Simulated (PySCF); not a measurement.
# BeCl2 (SMILES [Cl][Be][Cl]): levels of theory compared

Wanted: a comparison of 6 runs (B2PLYP/STO-3G, B3LYP/STO-3G, SVWN5/STO-3G, r2SCAN/STO-3G, wB97X-V/STO-3G, CCSDTQ/STO-3G) of BeCl2. The job is set up through a Python script.

Program for the calculation: PySCF 2.14.0.

1 further run of the same task is left out (set aside as unsound or not needed).

## Step 1: The structure to begin with

The species is BeCl2 (3 atoms), meant as a singlet with charge 0. SMILES: `[Cl][Be][Cl]`. The Be1–Cl3 distance was set to 2.641 Å, away from the relaxed value.

Bond lengths: Be1–Cl2 1.762 Å.

## Step 2: A single-point energy at B2PLYP/STO-3G (run 1)

Input file input.py:

```python
from pyscf import gto, dft, mp

mol = gto.M(
    atom=[
    ('Be', (-0.007755, -0.009835, 0.880162)),
    ('Cl', (-0.024365, -0.030155, 2.641652)),
    ('Cl', (0.016170, 0.020060, -1.761060)),
],
    basis='sto-3g',
    verbose=4,
    max_memory=1860,
)

ks = dft.RKS(mol, xc='0.53*HF + 0.47*B88, 0.73*LYP')
ks.grids.level = 5
ks.conv_tol = 1e-10
ks.kernel()
if not ks.converged:
    ks = ks.newton().run(ks.mo_coeff, ks.mo_occ)

pt = mp.MP2(ks, frozen=10).run()
etot = ks.e_tot + 0.27 * pt.e_corr
print('PT2 part  %.8f' % (0.27 * pt.e_corr))
print(f'total energy: {etot:.8f} hartree')
```

The run is started by

```bash
$ OMP_NUM_THREADS=1 python input.py
```

Standard output:

```text
PySCF version 2.14.0

[... 71 lines left out ...]
converged SCF energy = -924.608302126432
[... 1 line left out ...]
******** <class 'pyscf.mp.mp2.RMP2'> ********
nocc = 9, nmo = 13
frozen orbitals 10
E(RMP2) = -924.672478302462  E_corr = -0.0641761760298231
E(SCS-RMP2) = -924.675741404097  E_corr = -0.0674392776653491
E_corr(same-spin) = -0.0110447695043522
E_corr(oppo-spin) = -0.0531314065254709
PT2 part  -0.01732757
total energy: -924.62562969 hartree
```

Run time: 1.7 s. Hardware: 1 thread of Intel Xeon 6975P-C (Granite Rapids), shared host; peak memory 0.2 GiB.

## Step 3: A single-point energy at B3LYP/STO-3G (run 2)

Input file job.py:

```python
from pyscf import gto, dft

mol = gto.M(
    atom=[
    ('Be', (-0.007755, -0.009835, 0.880162)),
    ('Cl', (-0.024365, -0.030155, 2.641652)),
    ('Cl', (0.016170, 0.020060, -1.761060)),
],
    verbose=3,
    max_memory=1860,
    basis='sto-3g',
    charge=0,
)

mf = dft.RKS(mol)
mf.xc = 'b3lyp'
mf.grids.level = 5
mf.conv_tol = 1e-10
mf.kernel()
if not mf.converged:
    mf = mf.newton().run(mf.mo_coeff, mf.mo_occ)

energy = mf.e_tot
print('Final energy', energy)
```

The run is started by

```bash
$ OMP_NUM_THREADS=1 python job.py
```

Standard output:

```text
converged SCF energy = -924.973140792017
Final energy -924.9731407920171
```

Run time: 1.8 s. Hardware: 1 thread of Intel Xeon 6975P-C (Granite Rapids), shared host; peak memory 0.2 GiB.

Runs 3 to 5 aren't shown in full; the table further down has their settings and results.

## Step 4: A single-point energy at CCSDTQ/STO-3G (run 6)

Input file input.py:

```python
from pyscf import gto, cc

system = gto.Mole()
system.atom = '''
Be  -0.007755  -0.009835   0.880162
Cl  -0.024365  -0.030155   2.641652
Cl   0.016170   0.020060  -1.761060
'''
system.spin = 0
system.basis = 'sto-3g'
system.max_memory = 1860
system.charge = 0
system.verbose = 3
system.build()

mf = system.RHF()
mf.conv_tol = 1e-10
mf.kernel()
if not mf.converged:
    mf = mf.newton().run(mf.mo_coeff, mf.mo_occ)

mycc = cc.CCSDTQ(mf, frozen=10)
mycc.kernel()
etot = mycc.e_tot
print(f'total energy: {etot:.8f} hartree')
```

The run is started by

```bash
$ OMP_NUM_THREADS=1 python input.py
```

Standard output:

```text
converged SCF energy = -923.640725079596
_make_eris_incore_RCCSDTQ
RCCSDTQ converged
E(RCCSDTQ) = -923.7020096492599   E_corr = -0.0612845696639865
E_corr(same-spin) = -0.00830701533873102
E_corr(oppo-spin) = -0.0529775543252555
total energy: -923.70200965 hartree
```

Run time: 14 s. Hardware: 1 thread of Intel Xeon 6975P-C (Granite Rapids), shared host; peak memory 0.15 GiB.

## Step 5: Overview of the runs

```csv
run,level,frozen core orbitals,nlc grid,energy (Eh),dipole moment (D) of the reference,HOMO energy (eV),LUMO energy (eV),wall time
1,B2PLYP/STO-3G,10,–,-924.625630,2.71,-7.22,0.28,1.7 s
2,B3LYP/STO-3G,–,–,-924.973141,2.59,-5.67,-1.24,1.8 s
3,SVWN5/STO-3G,–,–,-921.713775,2.53,-4.51,-1.91,1.2 s
4,r2SCAN/STO-3G,–,–,-924.953429,2.61,-4.77,-1.75,2.3 s
5,wB97X-V/STO-3G,–,1,-924.872296,2.79,-8.38,1.13,11 s
6,CCSDTQ/STO-3G,10,–,-923.702010,2.86,-9.40,2.55,14 s
```

## Step 6: What came out

| quantity | value |
| --- | --- |
| run 6: total energy | -923.70201 Eh |
| run 6: dipole moment (Hartree–Fock density) | 2.86 D |
| run 6: HOMO energy (Hartree–Fock orbitals) | -9.40 eV |
| run 6: LUMO energy (Hartree–Fock orbitals) | 2.55 eV |
| run 6: HOMO–LUMO gap (Hartree–Fock orbitals) | 11.95 eV |
| run 6: correlation energy (10 core orbitals frozen) | -61.3 mEh |
| run 6: T1 diagnostic | 0.019 |

What this shows: Over runs 1, 2, 3, 4, 5 the dipole moment (its size) runs from 2.53 D (SVWN5/STO-3G) to 2.79 D (wB97X-V/STO-3G). Over runs 1, 2, 3, 4, 5 the HOMO–LUMO gap runs from 2.61 eV (SVWN5/STO-3G) to 9.51 eV (wB97X-V/STO-3G). Totals of different functionals can't be ranked against each other. In runs 1, 2, 3, 4, 5, 6 the basis is minimal, so the values are rough. All runs together took 32 s, the longest 14 s.
